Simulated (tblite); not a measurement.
# C3H4BN (SMILES C#C[BH2-][N+]#C) at GFN2-xTB

We compute a structure relaxation of C3H4BN. The job is set up through a Python script.

Program for the calculation: tblite 0.8.0.

17 further runs of the same task are left out: 17 set aside as unsound or not needed.

### 1 The system as given

C3H4BN: 9 atoms, total charge 0, spin state singlet. As SMILES, `C#C[BH2-][N+]#C`. The shape is that of a GFN2-xTB optimisation. The run starts from this shape.

Bond lengths: C1–C2 1.200 Å, C2–B3 1.559 Å, B3–N4 1.459 Å, N4–C5 1.147 Å, C1–H6 1.052 Å, B3–H7 1.193 Å, B3–H8 1.193 Å, C5–H9 1.052 Å. Angles: C1–C2–B3 179.4°, C2–B3–N4 104.8°, B3–N4–C5 176.7°, C2–C1–H6 178.7°, C2–B3–H7 112.8°, C2–B3–H8 112.8°, N4–B3–H7 106.2°, N4–B3–H8 106.2°, N4–C5–H9 179.9°, H7–B3–H8 113.1°.

### 2 A structure relaxation at GFN2-xTB

The input, geom.xyz:

```xyz
9
start geometry
C      1.555320     1.017430    -1.319610
C      0.968020     0.186110    -0.684250
B      0.216110    -0.905720     0.135550
N     -0.951460    -0.224000     0.682750
C     -1.846670     0.368720     1.086800
H      2.087220     1.729830    -1.882470
H      0.843520    -1.294840     1.072310
H     -0.203110    -1.789210    -0.547340
H     -2.668950     0.911670     1.456250
```

The input, run.py:

```python
# GFN2-xTB geometry optimisation
import json
import numpy as np
from tblite.interface import Calculator
from tblite.interface import symbols_to_numbers
from scipy.optimize import minimize

symbols = list(map(str, np.loadtxt("geom.xyz", skiprows=2, usecols=0, dtype=str, ndmin=1)))
numbers = np.array(symbols_to_numbers(symbols))
positions = np.loadtxt("geom.xyz", skiprows=2, usecols=(1, 2, 3), ndmin=2) / 0.5291772

calculator = Calculator("GFN2-xTB", numbers, positions, charge=0, uhf=0)
calculator.set("verbosity", 0)
calculator.set("accuracy", 0.01)
last, frames, energies, grads = [None], [], [], []

def fun(x):
    calculator.update(x.reshape(-1, 3))
    last[0] = calculator.singlepoint(last[0])
    return float(last[0].get('energy')), last[0].get('gradient').ravel()

def show(x):
    e, g = fun(x)
    frames.append(x.reshape(-1, 3).tolist())
    energies.append(e)
    grads.append(g.reshape(-1, 3).tolist())
    print(f"{len(energies) - 1:4d} {e:16.9f} {np.abs(g).max():12.3e} {np.linalg.norm(g):12.3e}")

print("step      energy/Eh       max grad     grad norm")
show(positions.ravel())
opt = minimize(fun, positions.ravel(), jac=True, method="BFGS", callback=show, options={"gtol": 3e-05, "maxiter": 500})
print("converged:", opt.success, "-", opt.message)
fun(opt.x)
res = last[0]
final = opt.x.reshape(-1, 3)
print("final geometry (angstrom)")
for s, p in zip(symbols, final * 0.529177210903):
    print(f"{s:<2} {p[0]:12.6f} {p[1]:12.6f} {p[2]:12.6f}")
print(f"Total energy: {res.get('energy') * 627.5095:.8f} kcal/mol")
eps = np.atleast_2d(res.get("orbital-energies")) * 27.211386
occ = np.atleast_2d(res.get("orbital-occupations"))
filled = occ.sum(axis=0) if eps.shape[0] == 1 else occ[0]
homo = np.nonzero(filled > 0.5)[0].max()
print("  MO   occupation   energy/eV")
for i in range(max(0, homo - 4), min(eps.shape[1], homo + 5)):
    print(f"{i + 1:4d} {filled[i]:10.4f} {eps[0, i]:12.4f}")
mu = res.get("dipole") * 2.541746
print(f"Dipole moment: {np.linalg.norm(mu):.4f} D, components " + " ".join(f"{c:.4f}" for c in mu))
q = res.get("charges")
print("Charges:", " ".join(f"{s}{i + 1}={c:+.4f}" for i, (s, c) in enumerate(zip(symbols, q))))
out = {k: np.asarray(res.get(k)).tolist() for k in ("energy", "gradient", "charges", "dipole", "orbital-energies", "orbital-occupations")}
out.update(symbols=symbols, positions=(positions * 0.529177210903).tolist(), final=final.tolist(), frames=frames, step_energies=energies, grads=grads, success=bool(opt.success))
json.dump(out, open("results.json", "w"))
```

On the command line:

```console
$ python run.py
```

What it wrote:

```text
step      energy/Eh       max grad     grad norm
   0    -12.489895464    2.082e-04    3.974e-04
   1    -12.489895476    2.807e-04    5.588e-04
   2    -12.489895498    2.389e-04    4.815e-04
   3    -12.489895538    1.775e-04    3.695e-04
   4    -12.489895609    9.851e-05    2.043e-04
   5    -12.489895706    8.867e-05    1.983e-04
   6    -12.489895742    1.254e-04    2.984e-04
   7    -12.489895760    1.124e-04    3.010e-04
   8    -12.489895782    4.695e-05    1.255e-04
   9    -12.489895795    3.661e-05    9.130e-05
  10    -12.489895805    6.468e-05    1.408e-04
  11    -12.489895821    8.744e-05    1.843e-04
  12    -12.489895846    9.201e-05    2.029e-04
  13    -12.489895874    5.957e-05    1.558e-04
  14    -12.489895887    4.377e-05    9.284e-05
  15    -12.489895900    4.440e-05    9.114e-05
  16    -12.489895910    6.684e-05    1.251e-04
  17    -12.489895924    6.897e-05    1.364e-04
  18    -12.489895938    5.882e-05    1.018e-04
  19    -12.489895948    4.208e-05    6.276e-05
  20    -12.489895954    2.298e-05    6.266e-05
converged: True - Optimization terminated successfully.
final geometry (angstrom)
C      1.555425     1.017280    -1.319584
C      0.968144     0.185232    -0.684956
B      0.216148    -0.905789     0.135651
N     -0.950241    -0.223401     0.684394
C     -1.846703     0.369168     1.085854
H      2.086866     1.730562    -1.881688
H      0.844845    -1.295174     1.071405
H     -0.204913    -1.789020    -0.546396
H     -2.669571     0.911134     1.455310
Total energy: -7837.52836517 kcal/mol
  MO   occupation   energy/eV
   8     2.0000     -12.0033
   9     2.0000     -10.9262
  10     2.0000     -10.7113
  11     2.0000     -10.1920
  12     2.0000      -9.8495
  13     0.0000      -6.9509
  14     0.0000      -6.8695
  15     0.0000      -3.2851
  16     0.0000      -3.0674
Dipole moment: 4.6617 D, components -3.8833 1.5776 2.0402
Charges: C1=-0.1263 C2=-0.0996 B3=+0.1346 N4=+0.0533 C5=+0.0182 H6=+0.0399 H7=-0.0715 H8=-0.0716 H9=+0.1230
```

It took 1.7 s on 1 thread of Intel Xeon at 2.50GHz (Skylake/Cascade Lake), shared host; peak memory 0.081 GiB.

The path in brief:

```
step  energy from the first frame kept (eV)  largest force (eV/Å)
   0                                 0.0000                0.0129
   1                                 0.0000                0.0201
   2                                 0.0000                0.0170
   3                                 0.0000                0.0124
   4                                 0.0000                0.0055
   5                                 0.0000                0.0064
   6                                 0.0000                0.0099
   7                                 0.0000                0.0087
   8                                 0.0000                0.0036
   9                                 0.0000                0.0022
  10                                 0.0000                0.0047
  11                                 0.0000                0.0066
  12                                 0.0000                0.0072
  13                                 0.0000                0.0048
  14                                 0.0000                0.0024
  15                                 0.0000                0.0026
  16                                 0.0000                0.0042
  17                                 0.0000                0.0045
  18                                 0.0000                0.0031
  19                                 0.0000                0.0024
  20                                 0.0000                0.0017
```

After the run. Bond lengths: C1–C2 1.200 Å, C2–B3 1.559 Å, B3–N4 1.459 Å, N4–C5 1.147 Å, C1–H6 1.052 Å, B3–H7 1.193 Å, B3–H8 1.193 Å, C5–H9 1.052 Å. Angles: C1–C2–B3 179.4°, C2–B3–N4 104.9°, B3–N4–C5 176.7°, C2–C1–H6 178.7°, C2–B3–H7 112.8°, C2–B3–H8 112.8°, N4–B3–H7 106.2°, N4–B3–H8 106.2°, N4–C5–H9 179.9°, H7–B3–H8 113.1°.

### 3 What came out

Level: GFN2-xTB.

| quantity | value |
| --- | --- |
| total energy at the end | -12.48990 Eh |
| dipole moment | 4.66 D |
| HOMO energy | -9.85 eV |
| LUMO energy | -6.95 eV |
| HOMO–LUMO gap | 2.90 eV |

In words: At the final geometry: Bond lengths: C1–C2 1.200 Å, C2–B3 1.559 Å, B3–N4 1.459 Å, N4–C5 1.147 Å, C1–H6 1.052 Å, B3–H7 1.193 Å, B3–H8 1.193 Å, C5–H9 1.052 Å. Angles: C1–C2–B3 179.4°, C2–B3–N4 104.9°, B3–N4–C5 176.7°, C2–C1–H6 178.7°, C2–B3–H7 112.8°, C2–B3–H8 112.8°, N4–B3–H7 106.2°, N4–B3–H8 106.2°, N4–C5–H9 179.9°, H7–B3–H8 113.1°. The optimisation took 20 steps and changed the energy by -0.000 eV.
